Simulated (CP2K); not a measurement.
# CH3F3Zr (ZrMeF3): PM6

Aim: the energy difference between two shapes of CH3F3Zr (ZrMeF3) at PM6, from 2 runs. 

The calculation is run with CP2K 2026.2.

1 further run of the same task is left out (set aside as unsound or not needed).

## 1. The structure to begin with

The species is CH3F3Zr (8 atoms), meant as a singlet with charge 0. SMILES: `[CH3][Zr]([F])([F])[F]`. The shape comes from GFN2-xTB, which is rough for such elements, and wasn't checked as a minimum.

Bond lengths: Zr1–C2 2.205 Å, Zr1–F6 1.856 Å, Zr1–F7 1.856 Å, Zr1–F8 1.857 Å, C2–H3 1.105 Å, C2–H4 1.105 Å, C2–H5 1.105 Å. Some angles: C2–Zr1–F6 103.5°, C2–Zr1–F7 103.5°, C2–Zr1–F8 103.5°, F6–Zr1–F7 114.7°, F6–Zr1–F8 114.8°, F7–Zr1–F8 114.7°, Zr1–C2–H3 110.7°, Zr1–C2–H4 110.7°, Zr1–C2–H5 110.7°, H3–C2–H4 108.2°.

## 2. Energy and forces at PM6

Input file molecule.xyz:

```xyz
8

Zr    -0.001070     0.002170    -1.086490
C      0.001450    -0.002360     1.118250
H     -1.030260     0.061590     1.509940
H      0.573840     0.858420     1.509710
H      0.461880    -0.929220     1.506280
F      1.803470    -0.013550    -1.522210
F     -0.889930     1.574880    -1.514330
F     -0.919390    -1.551940    -1.521160
```

Input file calc.inp:

```
&GLOBAL
 PROJECT calc
 RUN_TYPE ENERGY_FORCE
 PRINT_LEVEL MEDIUM
&END GLOBAL

&FORCE_EVAL
 METHOD QS
 &DFT
  CHARGE 0
  MULTIPLICITY 1
  &QS
   METHOD PM6
   EPS_DEFAULT 1.0E-10
   &SE
    &COULOMB
     CUTOFF [angstrom] 50
     RC_RANGE [angstrom] 0
    &END COULOMB
    &EXCHANGE
     CUTOFF [angstrom] 50
     RC_RANGE [angstrom] 0
    &END EXCHANGE
   &END SE
  &END QS
  &POISSON
   PERIODIC NONE
   POISSON_SOLVER ANALYTIC
  &END POISSON
  &SCF
   SCF_GUESS ATOMIC
   EPS_SCF 1.0E-07
   MAX_SCF 150
   ADDED_MOS 4
   &DIAGONALIZATION
    ALGORITHM STANDARD
   &END DIAGONALIZATION
   &MIXING
    METHOD DIRECT_P_MIXING
    ALPHA 0.4
   &END MIXING
   &SMEAR ON
    METHOD FERMI_DIRAC
    ELECTRONIC_TEMPERATURE [K] 300
   &END SMEAR
  &END SCF
  &PRINT
   &MOMENTS
    PERIODIC F
    REFERENCE COM
    MAX_MOMENT 1
   &END MOMENTS
   &MO ON
    ENERGIES T
    OCCUPATION_NUMBERS T
    NDIGITS 6
    &EACH
     QS_SCF 0
    &END EACH
    ADD_LAST NUMERIC
   &END MO
   &HIRSHFELD OFF
   &END HIRSHFELD
  &END PRINT
 &END DFT
 &SUBSYS
  &CELL
   ABC [angstrom] 18.8 19.1 19
   PERIODIC NONE
  &END CELL
  &TOPOLOGY
   COORD_FILE_NAME molecule.xyz
   COORD_FILE_FORMAT XYZ
   &CENTER_COORDINATES
   &END CENTER_COORDINATES
  &END TOPOLOGY
 &END SUBSYS
 &PRINT
  &FORCES ON
  &END FORCES
 &END PRINT
&END FORCE_EVAL
```

Launch:

```bash
OMP_NUM_THREADS=1 cp2k.psmp calc.inp > calc.out
```

The log of the run:

```text
CP2K| version string:                                       CP2K version 2026.2
 CP2K| Input file name                                                  calc.inp

 GLOBAL| Basis set file name                                           BASIS_SET
 GLOBAL| Potential file name                                           POTENTIAL
 GLOBAL| Coordinate file name                                       molecule.xyz
 GLOBAL| Method name                                                        CP2K
 GLOBAL| Project name                                                       calc
 GLOBAL| Run type                                                   ENERGY_FORCE
 GLOBAL| FFT library                                                       FFTW3
 GLOBAL| Diagonalization library                                       ScaLAPACK
 GLOBAL| Global print level                                               MEDIUM
 GLOBAL| Total number of message passing processes                             1
 GLOBAL| Number of threads for this process                                    1
 GLOBAL| CPU model name           Intel(R) Xeon(R) Platinum 8259CL CPU @ 2.50GHz

 CELL| Volume [angstrom^3]:                                          6822.520000
 CELL| Vector a [angstrom]:      18.800     0.000     0.000   |a| =    18.800000
 CELL| Vector b [angstrom]:       0.000    19.100     0.000   |b| =    19.100000
 CELL| Vector c [angstrom]:       0.000     0.000    19.000   |c| =    19.000000
 CELL| Angle (b,c), alpha [degree]:                                    90.000000
 CELL| Angle (a,c), beta  [degree]:                                    90.000000
 CELL| Angle (a,b), gamma [degree]:                                    90.000000
 CELL| Numerically orthorhombic:                                             YES
 CELL| Periodicity                                                          NONE

 GENERATE|  Preliminary Number of Bonds generated:                             0
 GENERATE|  Achieved consistency in connectivity generation.

                                   2008 - 2015

 SEMIEMPIRICAL|                             Coulomb Integral cutoff/taper values
 SEMIEMPIRICAL| Cutoff [a.u.]                                             94.486
 SEMIEMPIRICAL| Taper  [a.u.]                                             94.486
 SEMIEMPIRICAL| Range  [a.u.]                                              0.000

 SEMIEMPIRICAL|                            Exchange Integral cutoff/taper values
 SEMIEMPIRICAL| Cutoff [a.u.]                                             94.486
 SEMIEMPIRICAL| Taper  [a.u.]                                             94.486
 SEMIEMPIRICAL| Range  [a.u.]                                              0.000

 ATOMIC KIND INFORMATION

  1. Atomic kind: Zr                                    Number of atoms:       1

     Orbital Basis Set                                          Zirconium_STO-6G

       Number of orbital shell sets:                                           3
       Number of orbital shells:                                               3
       Number of primitive Cartesian functions:                               18
       Number of Cartesian basis functions:                                   10
       Number of spherical basis functions:                                    9
       Norm type:                                                              2

     AE Potential information for                                      Zirconium
       Gaussian exponent of the core charge distribution:               0.951249
       Electronic configuration (s p d ...):                       2   0   2   0

  2. Atomic kind: C                                     Number of atoms:       1

     Orbital Basis Set                                             Carbon_STO-6G

       Number of orbital shell sets:                                           2
       Number of orbital shells:                                               2
       Number of primitive Cartesian functions:                               12
       Number of Cartesian basis functions:                                    4
       Number of spherical basis functions:                                    4
       Norm type:                                                              2

     AE Potential information for                                         Carbon
       Gaussian exponent of the core charge distribution:               3.373250
       Electronic configuration (s p d ...):                       2   2   0   0

  3. Atomic kind: H                                     Number of atoms:       3

     Orbital Basis Set                                           Hydrogen_STO-6G

       Number of orbital shell sets:                                           1
       Number of orbital shells:                                               1
       Number of primitive Cartesian functions:                                6
       Number of Cartesian basis functions:                                    1
       Number of spherical basis functions:                                    1
       Norm type:                                                              2

     AE Potential information for                                       Hydrogen
       Gaussian exponent of the core charge distribution:              12.500000
       Electronic configuration (s p d ...):                       1   0   0   0

  4. Atomic kind: F                                     Number of atoms:       3

     Orbital Basis Set                                           Fluorine_STO-6G

       Number of orbital shell sets:                                           2
       Number of orbital shells:                                               2
       Number of primitive Cartesian functions:                               12
       Number of Cartesian basis functions:                                    4
       Number of spherical basis functions:                                    4
       Norm type:                                                              2

     AE Potential information for                                       Fluorine
       Gaussian exponent of the core charge distribution:               3.858025
       Electronic configuration (s p d ...):                       2   5   0   0

 MOLECULE KIND INFORMATION

 All atoms are their own molecule, skipping detailed information

 TOTAL NUMBERS AND MAXIMUM NUMBERS

  Total number of            - Atomic kinds:                                   4
                             - Atoms:                                          8
                             - Shell sets:                                    14
                             - Shells:                                        14
                             - Primitive Cartesian functions:                 84
                             - Cartesian basis functions:                     29
                             - Spherical basis functions:                     28

  Maximum angular momentum of the orbital basis functions:                     2

 MODULE QUICKSTEP: ATOMIC COORDINATES IN ANGSTROM

   Atom Kind Element         X             Y             Z       Z(eff)     Mass
      1    1 Zr   40      9.012325      9.540700      8.419645   4.0000  91.2240
      2    2 C     6      9.014845      9.536170     10.624385   4.0000  12.0107
      3    3 H     1      7.983135      9.600120     11.016075   1.0000   1.0079
      4    3 H     1      9.587235     10.396950     11.015845   1.0000   1.0079
      5    3 H     1      9.475275      8.609310     11.012415   1.0000   1.0079
      6    4 F     9     10.816865      9.524980      7.983925   7.0000  18.9984
      7    4 F     9      8.123465     11.113410      7.991805   7.0000  18.9984
      8    4 F     9      8.094005      7.986590      7.984975   7.0000  18.9984

 SCF PARAMETERS         Density guess:                                    ATOMIC
                        --------------------------------------------------------
                        max_scf:                                             150
                        max_scf_history:                                       0
                        max_diis:                                              4
                        --------------------------------------------------------
                        eps_scf:                                        1.00E-07
                        eps_scf_history:                                0.00E+00
                        eps_diis:                                       1.00E-01
                        eps_eigval:                                     1.00E-05
                        --------------------------------------------------------
                        level_shift [a.u.]:                             0.000000
                        added MOs                                         4    0
                        --------------------------------------------------------
                        Mixing method:                           DIRECT_P_MIXING
                        --------------------------------------------------------
                        Smear method:                                FERMI_DIRAC
                        Electronic temperature [K]:                        300.0
                        Electronic temperature [a.u.]:                  9.50E-04
                        Accuracy threshold:                             1.00E-10
                        --------------------------------------------------------
                        No outer SCF

 PW_GRID| Information for grid number                                          1
 PW_GRID| Cutoff [a.u.]                                                      1.0
 PW_GRID| spherical cutoff:                                                   NO
 PW_GRID|   Bounds   1             -7       7                Points:          15
 PW_GRID|   Bounds   2             -9       8                Points:          18
 PW_GRID|   Bounds   3             -9       8                Points:          18
 PW_GRID| Volume element (a.u.^3)   9.473         Volume (a.u.^3)     46040.6477
 PW_GRID| Grid span                                                    FULLSPACE

 POISSON| Solver                                                        ANALYTIC
 POISSON| Periodicity                                                       NONE

 Extrapolation method: initial_guess

 Number of electrons:                                                         32
 Number of occupied orbitals:                                                 16
 Number of molecular orbitals:                                                20

 Number of orbital functions:                                                 28
 Number of independent orbital functions:                                     28

 SCF WAVEFUNCTION OPTIMIZATION

  Step     Update method      Time    Convergence         Total energy    Change
  ------------------------------------------------------------------------------
     1 P_Mix/Diag. 0.40E+00    0.0     1.76310881       -54.9869922033 -5.50E+01
     2 P_Mix/Diag. 0.40E+00    0.0     1.09749324       -56.8288175510 -1.84E+00
     3 P_Mix/Diag. 0.40E+00    0.0     0.65738861       -58.1034387827 -1.27E+00
     4 P_Mix/Diag. 0.40E+00    0.0     0.38866666       -58.9369644586 -8.34E-01
     5 P_Mix/Diag. 0.40E+00    0.0     0.22692822       -59.4655155921 -5.29E-01
     6 P_Mix/Diag. 0.40E+00    0.0     0.13031091       -59.7947253401 -3.29E-01
     7 P_Mix/Diag. 0.40E+00    0.0     0.07298711       -59.9975532635 -2.03E-01
     8 DIIS/Diag.  0.39E-02    0.0     0.04553135       -60.1216687952 -1.24E-01
     9 DIIS/Diag.  0.77E-03    0.0     0.00450387       -60.3138899140 -1.92E-01
    10 DIIS/Diag.  0.16E-02    0.0     0.00787186       -60.3138709509  1.90E-05
    11 DIIS/Diag.  0.32E-03    0.0     0.00217448       -60.3138944149 -2.35E-05
    12 DIIS/Diag.  0.52E-03    0.0     0.00170885       -60.3138897898  4.63E-06
    13 DIIS/Diag.  0.61E-04    0.0     0.00027221       -60.3138966015 -6.81E-06
    14 DIIS/Diag.  0.11E-04    0.0     0.00005929       -60.3138966302 -2.88E-08
    15 DIIS/Diag.  0.37E-05    0.0     0.00001483       -60.3138966320 -1.80E-09
    16 DIIS/Diag.  0.15E-05    0.0     0.00001017       -60.3138966322 -1.19E-10
    17 DIIS/Diag.  0.24E-06    0.0     0.00000049       -60.3138966322 -2.55E-11
    18 DIIS/Diag.  0.11E-06    0.0     0.00000057       -60.3138966322 -4.62E-13
    19 DIIS/Diag.  0.59E-07    0.0     0.00000011       -60.3138966322 -2.06E-13
    20 DIIS/Diag.  0.55E-07    0.0     0.00000029       -60.3138966322 -2.13E-14
    21 DIIS/Diag.  0.65E-07    0.0     0.00000011       -60.3138966322  4.26E-14
    22 DIIS/Diag.  0.41E-07    0.0     0.00000008       -60.3138966322 -2.84E-14

  *** SCF run converged in    22 steps ***

  Core-core repulsion energy [eV]:                           1990.58992985757095
  Core Hamiltonian energy [eV]:                             -2806.66548866003177
  Two-electron integral energy [eV]:                        -1650.29806868160767
  Electronic energy [eV]:                                   -3631.81452300083583
  Electronic entropic energy:                                  -0.00000000000000
  Fermi energy:                                                -0.01546389228129

  Total energy [eV]:                                        -1641.22459314326443

  Atomic reference energy [eV]:                              1628.93515458662546
  Heat of formation [kcal/mol]:                              -283.40120811638155

 MO| EIGENVALUES AND OCCUPATION NUMBERS
 MO|
 MO|  Index      Eigenvalue [a.u.]        Eigenvalue [eV]             Occupation
 MO|      1              -1.440731             -39.204294               2.000000
 MO|      2              -1.440659             -39.202334               2.000000
 MO|      3              -1.405740             -38.252134               2.000000
 MO|      4              -0.840897             -22.881959               2.000000
 MO|      5              -0.559698             -15.230165               2.000000
 MO|      6              -0.559671             -15.229431               2.000000
 MO|      7              -0.541970             -14.747745               2.000000
 MO|      8              -0.541920             -14.746399               2.000000
 MO|      9              -0.535334             -14.567177               2.000000
 MO|     10              -0.526131             -14.316752               2.000000
 MO|     11              -0.526110             -14.316172               2.000000
 MO|     12              -0.522812             -14.226433               2.000000
 MO|     13              -0.496987             -13.523707               2.000000
 MO|     14              -0.453083             -12.329011               2.000000
 MO|     15              -0.453051             -12.328141               2.000000
 MO|     16              -0.340061              -9.253533               2.000000
 MO|     17               0.016804               0.457250               0.000000
 MO|     18               0.091742               2.496433               0.000000
 MO|     19               0.091746               2.496534               0.000000
 MO|     20               0.095162               2.589497               0.000000
 MO| Sum:                                                              32.000000
 MO| E(Fermi):           -0.015464 a.u.         -0.420794 eV
 MO| Band gap:            0.356865 a.u.          9.710783 eV

 POPULATION ANALYSIS

  # Atom   Element   Kind        Atomic population                    Net charge
       1      Zr        1                 2.368458                      1.631542
       2      C         2                 4.806772                     -0.806772
       3      H         3                 0.841626                      0.158374
       4      H         3                 0.841658                      0.158342
       5      H         3                 0.841667                      0.158333
       6      F         4                 7.433249                     -0.433249
       7      F         4                 7.433226                     -0.433226
       8      F         4                 7.433345                     -0.433345
 # Total charge                          32.000000                      0.000000

 SE_DIPOLE| Dipole type                                             non-periodic
 SE_DIPOLE| Moment [a.u.]          -0.00089230      -0.00074158       0.29323102
 SE_DIPOLE| Moment [Debye]         -0.00226801      -0.00188490       0.74531883
 SE_DIPOLE| Derivative [a.u.]       0.00000000       0.00000000       0.00000000

 ENERGY| Total FORCE_EVAL ( QS ) energy [hartree]            -60.313896632193135

 FORCES| Atomic forces [hartree/bohr]
 FORCES|   Atom     x               y               z               |f|
 FORCES|      1 -5.78948535E-05 -1.57089451E-04  2.02038617E-02   2.02045553E-02
 FORCES|      2  2.11390956E-05 -3.90618596E-05  3.33457465E-02   3.33457761E-02
 FORCES|      3  4.20223304E-03 -2.90572572E-04 -1.67948205E-03   4.53473868E-03
 FORCES|      4 -2.33720142E-03 -3.47952260E-03 -1.66005467E-03   4.50836661E-03
 FORCES|      5 -1.83181631E-03  3.74490140E-03 -1.63084031E-03   4.47654751E-03
 FORCES|      6  4.34590488E-02 -3.85994089E-04 -1.62672976E-02   4.64054187E-02
 FORCES|      7 -2.13992070E-02  3.78998884E-02 -1.60930556E-02   4.64038150E-02
 FORCES|      8 -2.20563013E-02 -3.72925493E-02 -1.62188779E-02   4.62630161E-02
 FORCES| Sum    -2.77555756E-17 -1.66533454E-16 -3.05311332E-16
 FORCES| Total atomic force                                       3.48882176E-16

 MEMORY| Estimated peak process memory [MiB]                                 188

 -------------------------------------------------------------------------------
 ----                             MULTIGRID INFO                            ----
 -------------------------------------------------------------------------------
 total grid count     :          2352              cutoff [a.u.]            1.00

 -------------------------------------------------------------------------------
 -                                                                             -
 -                                T I M I N G                                  -
 -                                                                             -
 -------------------------------------------------------------------------------
 SUBROUTINE                       CALLS  ASD         SELF TIME        TOTAL TIME
                                MAXIMUM       AVERAGE  MAXIMUM  AVERAGE  MAXIMUM
 CP2K                                 1  1.0    0.008    0.008    0.115    0.115
 qs_forces                            1  2.0    0.000    0.000    0.093    0.093
 qs_energies                          1  3.0    0.000    0.000    0.088    0.088
 scf_env_do_scf                       1  4.0    0.000    0.000    0.084    0.084
 scf_env_do_scf_inner_loop           22  5.0    0.002    0.002    0.084    0.084
 qs_scf_new_mos                      22  6.0    0.000    0.000    0.062    0.062
 calculate_dm_sparse                 22  7.0    0.000    0.000    0.034    0.034
 cp_dbcsr_plus_fm_fm_t               22  8.0    0.000    0.000    0.034    0.034
 dbcsr_multiply_generic              22  9.0    0.001    0.001    0.025    0.025
 rebuild_ks_matrix                   23  6.9    0.000    0.000    0.019    0.019
 build_se_fock_matrix                23  7.9    0.000    0.000    0.019    0.019
 qs_ks_update_qs_env                 22  6.0    0.000    0.000    0.017    0.017
 make_m2s                            44 10.0    0.001    0.001    0.014    0.014
 build_fock_matrix_coulomb           23  8.9    0.004    0.004    0.013    0.013
 eigensolver_simple                  22  7.0    0.001    0.001    0.011    0.011
 -------------------------------------------------------------------------------

 -------------------------------------------------------------------------------
```

Wall time 1.4 s (1 thread of Intel Xeon Platinum 8259CL at 2.50GHz (Skylake/Cascade Lake), shared host); peak memory 0.19 GiB.

(Part 1 of 2 ends here.)
